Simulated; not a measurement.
# TaVN2: one candidate of a structure search

Aim: relax a trial structure of TaVN2 and see where it ends.

Method: DFT PBE, scalar-relativistic, plane waves, PAW.

2 further runs of the same task are left out: 1 that didn't finish, 1 set aside as unsound or not needed.

## Step 1: The structure to begin with

Symmetry: Pmmm, No. 47, orthorhombic system. Conventional cell: a = 2.808 Å, b = 4.424 Å, c = 4.671 Å, α = 90.00°, β = 90.00°, γ = 90.00°. Ta (site symmetry mmm) has 4 N at 2.13 Å and 2 V at 2.21 Å as nearest neighbours. V (site symmetry mmm) has 2 Ta at 2.21 Å as nearest neighbours. N (site symmetry mm2) is surrounded by 1 N at 1.48 Å and 2 Ta at 2.13 Å.

Structure file:

```xyz
4
Lattice="2.8078 0.0000 0.0000 0.0000 4.4240 0.0000 0.0000 0.0000 4.6706" Properties=species:S:1:pos:R:3 pbc="T T T"
Ta    0.0000    0.0000    0.0000
V     0.0000    2.2120    0.0000
N     1.4039    0.0000    1.5959
N     1.4039    0.0000    3.0747
```

A structure generator made this guess: random cell by space group and Wyckoff sites (Pmmm, No. 47). Lengths come from tabulated atomic sizes and are only a guess.

## Step 2: The guess as it stands, on a coarse mesh

input.yaml reads:

```yaml
crystal:
  lattice:
    - [2.80784552, 0.0, 0.0]
    - [0.0, 4.42400312, 0.0]
    - [0.0, 0.0, 4.67061893]
  atoms:
    - { symbol: Ta, position: [0.0, 0.0, 0.0] }
    - { symbol: V, position: [0.0, 0.5, 0.0], spin: 2.0 }
    - { symbol: "N", position: [0.5, 0.0, 0.34169014] }
    - { symbol: "N", position: [0.5, 0.0, 0.65830986] }
basis:
  ecutwfc: 420
kpoints:
  mp_grid: { grid: [6, 4, 4] }
hamiltonian:
  xc: pbe
scf:
  occupations: { method: gaussian, width: 0.1 }
  lower_state_search: "off"
output:
  forces: true
  stress: true
  eigenvalues: true
  populations: true
magnetization:
  spin_polarized: true
```

The run is started by

```bash
dft run input.yaml --threads 1 --pin off --max-ram 2560MiB --backend cpu --events-out ev --progress --plain --runs-dir out
```

Standard output (excerpt; [...] marks lines left out):

```text
Warning: RAYON_NUM_THREADS=1 ignored (pool sized by the plan → 1); use --threads N
[...]
Pseudopotentials: kind: paw
Pseudopotential: Ta, paw, valence charge 13, recommended cutoff 420 eV (normal), Ta.paw
Pseudopotential: V, paw, valence charge 13, recommended cutoff 420 eV (normal), V.paw
Pseudopotential: N, paw, valence charge 5, recommended cutoff 420 eV (normal), N.paw
Functional definition: PBE
[...]
Crystal: 4 atoms, lattice volume = 58.018 Å³
Basis set: ecut = 420 eV, 1129 PW (Γ), exchange–correlation on 40×60×64 points (8 copies of the dense FFT grid, shifted against one another)
Bands: 23, of which v1, the nominal top of the filled ones, is band 18 counted from 1 (17 counted from 0)
Symmetry: 8 space group operations
[...]
Fermi energy:    11.475726 eV
[...]
--- Forces (eV/Å), atoms counted from 1 ---
  atom   1  Ta    -0.00000000     0.00000000     0.00000000
  atom   2  V      0.00000000     0.00000000     0.00000000
  atom   3  N      0.00000000     0.00000000     4.71859655
  atom   4  N      0.00000000     0.00000000    -4.71859655
[...]
--- Stress (GPa, compression-positive) ---
        8.466303       0.000000       0.000000
        0.000000      36.680218       0.000000
        0.000000       0.000000     -25.123097
  P = ⅓ Tr σ = 6.6745 GPa (66.745 kbar)
--- Band table (eV; the first three rows and the last of 72) ---
[... band rows left out ...]
[...]
--- Löwdin populations: 4 sites ---
  site symbol       q [e]    m [muB]
     0     Ta     12.4849    -0.0610
     1      V     12.5759     1.4023
     2      N      5.3865     0.0047
     3      N      5.3865     0.0047
  spilling = 0.004613 (of n_electrons = 36.000000)
```

Wall time 10 s (1 thread of Arm Neoverse V2, shared host); peak memory 0.38 GiB.

Site by site:

```
atom  moment in the atom's sphere (μB)  Löwdin electrons
 Ta1                             -0.03             12.49
  V2                              0.99             12.58
  N3                              0.00              5.39
  N4                              0.00              5.39
```

The Löwdin counts miss 0.17 of the 36 electrons, which the atomic orbitals do not span, so they are no charges.

Read-out: pressure 6.7 GPa, largest force 4.72 eV/Å, gap on this mesh none (metal). A guess like this is first relaxed loosely on the coarse mesh.

## Step 3: A loose first relaxation

Changes to input.yaml since step 2:

```diff
@@ -26 +26,6 @@
   spin_polarized: true
+relax:
+  adjacent_minimum: "off"
+  f_tol: 0.04
+  max_steps: 70
+  cell: { stress_tol: 0.4 }
```

The run is started by

```bash
dft run input.yaml --threads 1 --pin off --max-ram 2560MiB --backend cpu --events-out ev --progress --plain --runs-dir out
```

Standard output:

```text
Warning: RAYON_NUM_THREADS=1 ignored (pool sized by the plan → 1); use --threads N
Engine: dft, aarch64-unknown-linux-gnu
Pseudopotentials: kind: paw
Pseudopotential: Ta, paw, valence charge 13, recommended cutoff 420 eV (normal), Ta.paw
Pseudopotential: V, paw, valence charge 13, recommended cutoff 420 eV (normal), V.paw
Pseudopotential: N, paw, valence charge 5, recommended cutoff 420 eV (normal), N.paw
Functional definition: PBE
  parameter kappa = 0.804
  parameter beta = 0.06672455060314922
  exchange = pbe_x(kappa = kappa, mu = beta*pi^2/3)
  correlation = pbe_c(beta = beta)
Crystal: 4 atoms, lattice volume = 58.018 Å³
Basis set: ecut = 420 eV, 1129 PW (Γ), exchange–correlation on 40×60×64 points (8 copies of the dense FFT grid, shifted against one another)
Bands: 23, of which v1, the nominal top of the filled ones, is band 18 counted from 1 (17 counted from 0)
Symmetry: 8 space group operations
Space group: Pmmm (ITA 47), of the structure as read, at distance tolerance 3.9e-5 Å
Magnetic group: BNS 47.249 (UNI 347), of the structure as read, at distance tolerance 3.9e-5 Å
k-points: 36 of 96
Non-local potential: Ta, projectors of the file, l = 0: 3, l = 1: 2, l = 2: 2, l = 3: 1
Non-local potential: V, projectors of the file, l = 0: 3, l = 1: 2, l = 2: 3, l = 3: 1
Non-local potential: N, projectors of the file, l = 0: 2, l = 1: 2, l = 2: 1
PAW form: soft (Blöchl's): semilocal exchange-correlation on the pseudo side does not see the compensation charge
PAW one-centre angular grid: Ta, 590 points (default); XC on 64 Gauss nodes
PAW one-centre angular grid: V, 590 points (default); XC on 64 Gauss nodes
PAW one-centre angular grid: N, 110 points (default); XC on 64 Gauss nodes
Initial density: superposition of atomic densities (chi_scale 0.1, normalization cell, long waves kept (reshape's long-wave potential 0.05 eV rms))
Starting moments: Σ|m| = 2 μB on 1 of 4 sites
Initial wavefunctions: pseudopotential atomic-orbital guess
Functional: x = pbe(κ = 0.804, μ = 0.2195149727645171), c = pbe(β = 0.06672455060314922)
SCF iter   1: F=—  HF=-13618.275547 eV  |F-HF|=—  |Δ(HF+E_count)|=         —  Δρ=1.79e-1 (↑1.54e-1 ↓1.79e-1)  dr2=1.31e2  dr2_m=2.44e-1  M=1.661 μB ∫|m|=1.791 μB  β_m=0.30  ethr=3.10e-3  ⟨swp⟩=5.9  Hψ=7754  notcnv=0
preconditioner: auto → Kerker (q_TF=auto, 2.520 Å⁻¹)  [metal: Δε(μ)=0.016 eV  Ē_g=6.271 eV  σ=0.100 eV  W_gap=0.09  n_scr=10 (ndim 8)  ℏωp=21.8 eV  f_vac=0.023  D(μ)=3.76/eV (n_scr^D=38)]
spin=Collinear: Kerker preconditioning applied to the charge; magnetization (m = ρ↑ − ρ↓) channel mixes plain (no charge-response kernel on spin).
SCF iter   2: F=—  HF=-13611.485457 eV  |F-HF|=—  |Δ(HF+E_count)|=    6.79e0  Δρ=1.44e-1 (↑1.44e-1 ↓5.57e-2)  dr2=2.82e1  dr2_m=1.77e0  M=0.564 μB ∫|m|=0.714 μB  β_m=0.30  ethr=3.10e-3  ⟨swp⟩=3.9  Hψ=4436  notcnv=0  defer=37
SCF iter   3: F=—  HF=-13608.821193 eV  |F-HF|=—  |Δ(HF+E_count)|=    2.66e0  Δρ=3.99e-2 (↑3.99e-2 ↓3.44e-2)  dr2=5.15e0  dr2_m=2.01e-1  M=1.045 μB ∫|m|=1.246 μB  β_m=0.30  ethr=3.10e-3  ⟨swp⟩=3.0  Hψ=3990  notcnv=0  defer=31
SCF iter   4: F=—  HF=-13607.868300 eV  |F-HF|=—  |Δ(HF+E_count)|=   9.53e-1  Δρ=2.44e-2 (↑2.18e-2 ↓2.44e-2)  dr2=2.21e0  dr2_m=1.98e-2  M=1.354 μB ∫|m|=1.484 μB  β_m=1.00  ethr=3.10e-3  ⟨swp⟩=2.4  Hψ=3587  notcnv=0  defer=27
SCF iter   5: F=—  HF=-13607.528593 eV  |F-HF|=—  |Δ(HF+E_count)|=   3.40e-1  Δρ=2.36e-2 (↑2.36e-2 ↓1.21e-2)  dr2=1.03e0  dr2_m=3.26e-2  M=1.244 μB ∫|m|=1.356 μB  β_m=0.30  ethr=3.10e-3  ⟨swp⟩=2.7  Hψ=2967  notcnv=0  defer=25
SCF iter   6: F=—  HF=-13607.397386 eV  |F-HF|=—  |Δ(HF+E_count)|=   1.31e-1  Δρ=8.37e-3 (↑8.37e-3 ↓7.37e-3)  dr2=1.34e-1  dr2_m=2.38e-3  M=1.357 μB ∫|m|=1.478 μB  β_m=1.00  ethr=2.87e-3  ⟨swp⟩=2.2  Hψ=2459  notcnv=0  defer=28
SCF iter   7: F=—  HF=-13607.401964 eV  |F-HF|=—  |Δ(HF+E_count)|=   4.58e-3  Δρ=7.01e-3 (↑7.01e-3 ↓4.57e-3)  dr2=1.07e-1  dr2_m=1.46e-3  M=1.400 μB ∫|m|=1.534 μB  β_m=1.00  ethr=3.72e-4  ⟨swp⟩=2.1  Hψ=2654  notcnv=0  defer=28
SCF iter   8: F=—  HF=-13607.395953 eV  |F-HF|=—  |Δ(HF+E_count)|=   6.01e-3  Δρ=3.93e-3 (↑3.93e-3 ↓2.65e-3)  dr2=1.23e-2  dr2_m=1.12e-3  M=1.385 μB ∫|m|=1.514 μB  β_m=0.30  ethr=2.97e-4  ⟨swp⟩=2.2  Hψ=2587  notcnv=0  defer=29
SCF iter   9: F=—  HF=-13607.404621 eV  |F-HF|=—  |Δ(HF+E_count)|=   8.67e-3  Δρ=2.17e-3 (↑2.17e-3 ↓1.30e-3)  dr2=5.43e-3  dr2_m=4.38e-4  M=1.388 μB ∫|m|=1.515 μB  β_m=0.30  ethr=3.42e-5  ⟨swp⟩=2.0  Hψ=2575  notcnv=0  defer=28
SCF iter  10: F=—  HF=-13607.405770 eV  |F-HF|=—  |Δ(HF+E_count)|=   1.15e-3  Δρ=9.43e-4 (↑8.11e-4 ↓9.43e-4)  dr2=8.47e-4  dr2_m=1.18e-4  M=1.392 μB ∫|m|=1.521 μB  β_m=0.30  ethr=1.51e-5  ⟨swp⟩=2.0  Hψ=2273  notcnv=0  defer=28
Mixer restart at iter 10: flushing history
spin-set hold released at iteration 10 (site moments contracting): the magnetisation degrees of freedom join the quasi-Newton model from the next iteration; the mixer history was flushed
SCF iter  11: F=—  HF=-13607.406248 eV  |F-HF|=—  |Δ(HF+E_count)|=   4.78e-4  Δρ=7.59e-4 (↑7.59e-4 ↓6.80e-4)  dr2=4.28e-4  dr2_m=1.45e-4  M=1.389 μB ∫|m|=1.516 μB  β_m=0.65  ethr=2.35e-6  ⟨swp⟩=1.7  Hψ=1753  notcnv=0  defer=28
SCF iter  12: F=—  HF=-13607.407100 eV  |F-HF|=—  |Δ(HF+E_count)|=   8.52e-4  Δρ=6.14e-4 (↑3.14e-4 ↓6.14e-4)  dr2=4.65e-4  dr2_m=4.44e-5  M=1.388 μB ∫|m|=1.514 μB  β_m=0.77  ethr=1.19e-6  ⟨swp⟩=2.0  Hψ=2514  notcnv=0  defer=28
SCF iter  13: F=—  HF=-13607.407535 eV  |F-HF|=—  |Δ(HF+E_count)|=   4.35e-4  Δρ=5.81e-4 (↑5.81e-4 ↓1.28e-4)  dr2=3.48e-4  dr2_m=4.39e-5  M=1.381 μB ∫|m|=1.504 μB  β_m=0.87  ethr=1.19e-6  ⟨swp⟩=2.0  Hψ=2265  notcnv=0  defer=28
SCF iter  14: F=—  HF=-13607.407605 eV  |F-HF|=—  |Δ(HF+E_count)|=   7.03e-5  Δρ=2.17e-4 (↑2.17e-4 ↓1.36e-4)  dr2=7.43e-5  dr2_m=6.99e-6  M=1.379 μB ∫|m|=1.501 μB  β_m=0.83  ethr=9.68e-7  ⟨swp⟩=2.0  Hψ=1984  notcnv=0  defer=28
SCF iter  15: F=—  HF=-13607.407346 eV  |F-HF|=—  |Δ(HF+E_count)|=   2.59e-4  Δρ=7.34e-5 (↑7.34e-5 ↓5.07e-5)  dr2=9.17e-6  dr2_m=1.23e-6  M=1.378 μB ∫|m|=1.499 μB  β_m=0.91  ethr=2.06e-7  ⟨swp⟩=2.0  Hψ=2172  notcnv=0  defer=27
SCF iter  16: F=—  HF=-13607.407353 eV  |F-HF|=—  |Δ(HF+E_count)|=   6.51e-6  Δρ=3.20e-5 (↑3.20e-5 ↓2.21e-5)  dr2=2.68e-6  dr2_m=2.13e-7  M=1.376 μB ∫|m|=1.497 μB  β_m=0.96  ethr=2.55e-8  ⟨swp⟩=2.1  Hψ=2166  notcnv=0  defer=27
SCF iter  17: F=—  HF=-13607.407353 eV  |F-HF|=—  |Δ(HF+E_count)|=   5.12e-7  Δρ=2.46e-5 (↑2.46e-5 ↓1.68e-5)  dr2=1.20e-6  dr2_m=1.78e-8  M=1.375 μB ∫|m|=1.495 μB  β_m=0.98  ethr=7.45e-9  ⟨swp⟩=2.0  Hψ=2484  notcnv=0  defer=27
iter 18 did not close the SCF: its close was put off for a magnetic moment that had not settled (scf_convergence_deferred on its scf_iter line)
SCF iter  18: F=-13607.407353 eV  HF=-13607.407353 eV  |F-HF|=3.53e-8  |Δ(HF+E_count)|=   1.55e-8  Δρ=6.27e-6 (↑6.27e-6 ↓3.08e-6)  dr2=6.77e-8  dr2_m=3.65e-9  M=1.375 μB ∫|m|=1.496 μB  β_m=0.96  ethr=2.78e-10  ⟨swp⟩=5.1  Hψ=6605  notcnv=0
iter 19 did not close the SCF: its close was put off for a magnetic moment that had not settled (scf_convergence_deferred on its scf_iter line)
SCF iter  19: F=-13607.407353 eV  HF=-13607.407353 eV  |F-HF|=2.76e-8  |Δ(HF+E_count)|=   1.07e-8  Δρ=6.08e-6 (↑6.08e-6 ↓1.44e-6)  dr2=4.02e-8  dr2_m=4.47e-9  M=1.375 μB ∫|m|=1.496 μB  β_m=0.98  ethr=1.88e-10  ⟨swp⟩=2.0  Hψ=4742  notcnv=0
SCF iter  20: F=-13607.407353 eV  HF=-13607.407353 eV  |F-HF|=3.46e-9  |Δ(HF+E_count)|=   1.87e-9  Δρ=1.05e-6 (↑1.05e-6 ↓7.52e-7)  dr2=2.21e-9  dr2_m=1.73e-10  M=1.375 μB ∫|m|=1.496 μB  ethr=1.12e-10  ⟨swp⟩=2.1  Hψ=4832  notcnv=0
SCF 1 converged in 20 iterations: F = -13607.407353 eV  dr2 = 2.21e-9
relax step   1: F+E_penalty+E_count = -13607.40735322 eV  Δ(F+E_penalty+E_count) = +0.000e0 eV  max|allowed force component| = 4.719e0 eV/Å  Δτ_max = 0.0000 Å  P = +6.674 GPa  Ω = 58.018 Å³  (20 SCF iters, dr2 threshold 1.00e-7 eV, accepted)
[... from here on, the SCF cycles and remarks between the steps are left out ...]
relax step   2: F+E_penalty+E_count = -13608.43666306 eV  Δ(F+E_penalty+E_count) = -1.029e0 eV  max|allowed force component| = 3.831e0 eV/Å  Δτ_max = 0.0264 Å  P = +2.569 GPa  Ω = 60.429 Å³  energy of the carried Pulay correction = -5.232e-3 eV  (14 SCF iters, dr2 threshold 4.00e-7 eV, accepted)
relax step   3: F+E_penalty+E_count = -13609.11107026 eV  Δ(F+E_penalty+E_count) = -6.744e-1 eV  max|allowed force component| = 2.487e0 eV/Å  Δτ_max = 0.0762 Å  P = +8.309 GPa  Ω = 60.738 Å³  energy of the carried Pulay correction = -5.886e-3 eV  (13 SCF iters, dr2 threshold 4.00e-7 eV, accepted)
relax step   4: F+E_penalty+E_count = -13609.46425135 eV  Δ(F+E_penalty+E_count) = -3.532e-1 eV  max|allowed force component| = 1.647e-1 eV/Å  Δτ_max = 0.0141 Å  P = +2.834 GPa  Ω = 63.381 Å³  energy of the carried Pulay correction = -1.135e-2 eV  (21 SCF iters, dr2 threshold 4.00e-7 eV, accepted)
relax step   5: F+E_penalty+E_count = -13609.61665486 eV  Δ(F+E_penalty+E_count) = -1.524e-1 eV  max|allowed force component| = 1.421e-1 eV/Å  Δτ_max = 0.0084 Å  P = +1.338 GPa  Ω = 65.002 Å³  energy of the carried Pulay correction = -1.459e-2 eV  (10 SCF iters, dr2 threshold 4.00e-7 eV, accepted)
relax step   6: F+E_penalty+E_count = -13609.62682914 eV  Δ(F+E_penalty+E_count) = -1.017e-2 eV  max|allowed force component| = 5.973e-2 eV/Å  Δτ_max = 0.0005 Å  P = +0.158 GPa  Ω = 65.784 Å³  energy of the carried Pulay correction = -1.613e-2 eV  (8 SCF iters, dr2 threshold 4.00e-7 eV, accepted)
relax step   7: F+E_penalty+E_count = -13609.62749144 eV  Δ(F+E_penalty+E_count) = -6.623e-4 eV  max|allowed force component| = 5.858e-3 eV/Å  Δτ_max = 0.0024 Å  P = +0.334 GPa  Ω = 65.748 Å³  energy of the carried Pulay correction = -1.605e-2 eV  (6 SCF iters, dr2 threshold 4.00e-7 eV, accepted)
relax step   8: F+E_penalty+E_count = -13609.62724609 eV  Δ(F+E_penalty+E_count) = +2.454e-4 eV  max|allowed force component| = 3.307e-3 eV/Å  Δτ_max = 0.0007 Å  P = -0.178 GPa  Ω = 66.002 Å³  energy of the carried Pulay correction = -1.655e-2 eV  (9 SCF iters, dr2 threshold 4.00e-7 eV, accepted)
relax step   9: F+E_penalty+E_count = -13609.77578481 eV  Δ(F+E_penalty+E_count) = -1.485e-1 eV  max|allowed force component| = 1.562e-2 eV/Å  Δτ_max = 0.0000 Å  P = +2.043 GPa  Ω = 66.002 Å³  stress off target by 5.58e0 GPa  SCF on the basis re-selected at this cell (its energy is not comparable with the rows above)  (10 SCF iters)
relax step  10: F+E_penalty+E_count = -13609.80522238 eV  Δ(F+E_penalty+E_count) = -2.944e-2 eV  max|allowed force component| = 1.785e-2 eV/Å  Δτ_max = 0.0028 Å  P = +0.840 GPa  Ω = 67.294 Å³  energy of the carried Pulay correction = -2.926e-3 eV  (9 SCF iters, dr2 threshold 4.00e-7 eV, accepted)
relax step  11: F+E_penalty+E_count = -13609.80931638 eV  Δ(F+E_penalty+E_count) = -4.094e-3 eV  max|allowed force component| = 7.806e-2 eV/Å  Δτ_max = 0.0013 Å  P = -0.056 GPa  Ω = 68.440 Å³  energy of the carried Pulay correction = -5.860e-3 eV  (11 SCF iters, dr2 threshold 4.00e-7 eV, accepted)
relax step  12: F+E_penalty+E_count = -13609.80982032 eV  Δ(F+E_penalty+E_count) = -5.039e-4 eV  max|allowed force component| = 3.310e-2 eV/Å  Δτ_max = 0.0012 Å  P = -0.067 GPa  Ω = 68.333 Å³  energy of the carried Pulay correction = -5.583e-3 eV  (6 SCF iters, dr2 threshold 3.81e-7 eV, accepted)
relax step  13: F+E_penalty+E_count = -13609.81659793 eV  Δ(F+E_penalty+E_count) = -6.778e-3 eV  max|allowed force component| = 3.372e-2 eV/Å  Δτ_max = 0.0000 Å  P = -0.036 GPa  Ω = 68.333 Å³  stress off target by 2.55e-1 GPa  SCF on the basis re-selected at this cell (its energy is not comparable with the rows above)  (8 SCF iters)
basis re-selected at this cell: Δ(F+E_penalty+E_count) = -6.778e-3 eV, ΔP = +0.031 GPa vs the last step (what re-selecting the basis moved, of the pressure what is left beyond the Pulay correction that the steps carried, after the strain that the cell walked since its last selection, with what the two solves' SCF thresholds leave and, on support functions, any second-order correction that the steps lacked; it is no measure of the basis error at this ecutwfc). The dense FFT grid was sized anew with the basis: this SCF ran on 20×40×32 points, the steps before it on 20×36×32, so part of this shift can come from that change (see relax.cell in the input reference). This SCF's stress stands 2.55e-1 GPa from its target on what of the cell is left free (relax.cell.stress_tol is 4.00e-1 GPa) and its largest allowed force component is 3.37e-2 eV/Å (relax.f_tol is 4.00e-2 eV/Å): within both
SCF converged after 8 iterations
Magnetization: 3.2022 μB (19.6011 up, 16.3989 down)
Absolute magnetization: 3.4777 μB (∫|ρ↑−ρ↓|, with the PAW one-centre terms)
Spin contamination: 0.1433 ħ² per cell (⟨S²⟩ above its minimum at these occupations)
Per-site moments (μB) at R_I (Å): [(-0.05874717290620126, 0.8752049472370904), (2.5766820040904124, 1.1274330443789824), (0.004683182898213983, 0.5167211124153709), (0.004683182898213956, 0.5167211124153709)]
Free energy (F): -13609.816598 eV
Harris-Foulkes:  -13609.816598 eV  (|F-HF|=1.74e-9)
Internal energy: -13609.802253 eV  (E = F + TS)
E sigma→0 (E₀):  -13609.809425 eV
Entropy (-TS):   -0.014345 eV (-3.586 meV/atom)
Fermi energy:    9.391811 eV
--- Per-component energies (eV) ---
  E_band       = -479.343675
  E_kinetic    = 958.300774
  E_local      = -3134.549534  (includes V_loc(G=0)·N_el)
  E_nonlocal   = 68.723619
  E_hartree    = 1248.836154
  E_xc         = -463.234208
  E_vxc        = -514.279569  (∫ρ·V_xc dr)
  E_paw        = -9768.208099  (= ΣΔE_a)
  E_vpaw       = -355.210110  (= ΣTr[D̂ρ^β])
  E_aug_tail   = 0.000657  (compensation charges beyond the density's cutoff)
  E_ewald      = -2519.671617
  E_smearing   = -0.014345  (= −TS)
  E_closure    = -0.000000  (closes the sum)
  Σ components = -13609.816598   (vs F -13609.816598, Δ=0.00e0)
--- Forces (eV/Å), atoms counted from 1 ---
  atom   1  Ta     0.00000000     0.00000000     0.00000000
  atom   2  V     -0.00000000     0.00000000     0.00000000
  atom   3  N      0.00000000    -0.00000000     0.03372145
  atom   4  N     -0.00000000     0.00000000    -0.03372145
  max |Σ_I F_I| component: 5.24e-28 eV/Å
--- Stress (GPa, compression-positive) ---
        0.010770      -0.000000      -0.000000
       -0.000000       0.136160      -0.000000
       -0.000000      -0.000000      -0.255418
  P = ⅓ Tr σ = -0.0362 GPa (-0.362 kbar)
--- Band table (eV; the first three rows and the last of 72) ---
  k-point 0 ↑: bands = ["-58.4964", "-55.4873", "-29.4216", "-29.2898", "-29.2112", "-25.1470", "-25.0563", "-24.5371", "-12.0038", "-1.5244", "-0.1777", "2.8762", "5.0177", "5.0520", "6.4968", "7.0942", "7.6809", "8.1360", "8.4545", "9.7821", "10.0692", "10.1694", "11.3864"]
  k-point 1 ↑: bands = ["-58.4963", "-55.4873", "-29.4221", "-29.2897", "-29.2112", "-25.1586", "-25.0559", "-24.5365", "-11.8452", "-2.9421", "1.5531", "2.6464", "4.4090", "5.1998", "7.0941", "7.1216", "7.5047", "8.5226", "9.3470", "9.5460", "10.0715", "10.1652", "11.2608"]
  k-point 2 ↑: bands = ["-58.4963", "-55.4873", "-29.4226", "-29.2897", "-29.2112", "-25.1700", "-25.0556", "-24.5359", "-11.6750", "-3.7320", "2.4536", "2.8257", "3.9967", "5.2684", "7.0157", "7.2323", "8.0665", "8.6369", "9.2197", "9.4903", "10.0738", "10.1426", "11.3165"]
  k-point 35 ↓: bands = ["-58.4479", "-52.9256", "-27.2593", "-26.8282", "-26.6233", "-25.9252", "-25.0221", "-24.9573", "-11.3983", "-1.1941", "0.3891", "2.1130", "3.7776", "5.8478", "6.0075", "9.5453", "10.0382", "10.2126", "10.2440", "11.0676", "11.7003", "12.3636", "12.9465"]
--- Relaxed structure (11 steps of the walk, 11 accepted, 2 SCFs on fresh bases) ---
  F+E_penalty+E_count = -13609.81659793 eV   max|allowed force component| = 3.372e-2 eV/Å   (the final SCF, on the basis selected at the relaxed cell)
  cell:  # Å, volume = 68.3333 Å³
    - [2.733171016676321, 0.0, 0.0]
    - [0.0, 5.557570508563231, 0.0]
    - [0.0, 0.0, 4.498635043788559]
  atoms:
    - { symbol: Ta, position: [1.393255138743022e-35, 0.0, 1.7409933063499325e-19] }
    - { symbol: V, position: [-5.3586736105500844e-36, 0.5000000000000001, 1.7409933063499325e-19] }
    - { symbol: N, position: [0.5, 0.0, 0.3607736313319444] }
    - { symbol: N, position: [0.5, 0.0, 0.6392263686680557] }
--- Löwdin populations: 4 sites ---
  site symbol       q [e]    m [muB]
     0     Ta     12.5866    -0.1478
     1      V     12.6287     3.2685
     2      N      5.2661    -0.0002
     3      N      5.2661    -0.0002
  spilling = 0.007013 (of n_electrons = 36.000000)
```

It took 91 s on 1 thread of Arm Neoverse V2, shared host; peak memory 0.41 GiB.

The steps of the relaxation:

| step | energy from step 1 (eV/cell) | largest force component (eV/Å) | pressure (GPa) | volume (Å³) |
| --- | --- | --- | --- | --- |
| 1 | 0.0000 | 4.7186 | 6.67 | 58.02 |
| 2 | -1.0293 | 3.8312 | 2.57 | 60.43 |
| 3 | -1.7037 | 2.4874 | 8.31 | 60.74 |
| 4 | -2.0569 | 0.1647 | 2.83 | 63.38 |
| 5 | -2.2093 | 0.1421 | 1.34 | 65.00 |
| 6 | -2.2195 | 0.0597 | 0.16 | 65.78 |
| 7 | -2.2201 | 0.0059 | 0.33 | 65.75 |
| 8 | -2.2199 | 0.0033 | -0.18 | 66.00 |
| 9 | -2.3684 | 0.0156 | 2.04 | 66.00 |
| 10 | -2.3979 | 0.0179 | 0.84 | 67.29 |
| 11 | -2.4020 | 0.0781 | -0.06 | 68.44 |
| 12 | -2.4025 | 0.0331 | -0.07 | 68.33 |
| 13 | -2.4092 | 0.0337 | -0.04 | 68.33 |

Step 1 is the start. Steps 9, 13 each repeat the geometry before them on a plane-wave basis chosen anew, so the energy can jump there without any move.

|  | before | after | change |
| --- | --- | --- | --- |
| a (Å) | 2.808 | 2.733 | -2.7 % |
| b (Å) | 4.424 | 5.558 | +25.6 % |
| c (Å) | 4.671 | 4.499 | -3.7 % |
| volume (Å³/atom) | 14.50 | 17.08 | +17.8 % |
| shortest distance (Å) | 1.479 | 1.253 | -15.3 % |
| space group (0.01 Å) | Pmmm | Pmmm | same |

Forces and stress were held to the start's 8 operations: a distortion of lower symmetry was not tested.

Site by site:

| atom | moment in the atom's sphere (μB) | Löwdin electrons |
| --- | --- | --- |
| Ta1 | -0.06 | 12.59 |
| V2 | 2.58 | 12.63 |
| N3 | 0.00 | 5.27 |
| N4 | 0.00 | 5.27 |

The Löwdin counts miss 0.25 of the 36 electrons, which the atomic orbitals do not span, so they are no charges.

(Part 1 of 2 ends here.)
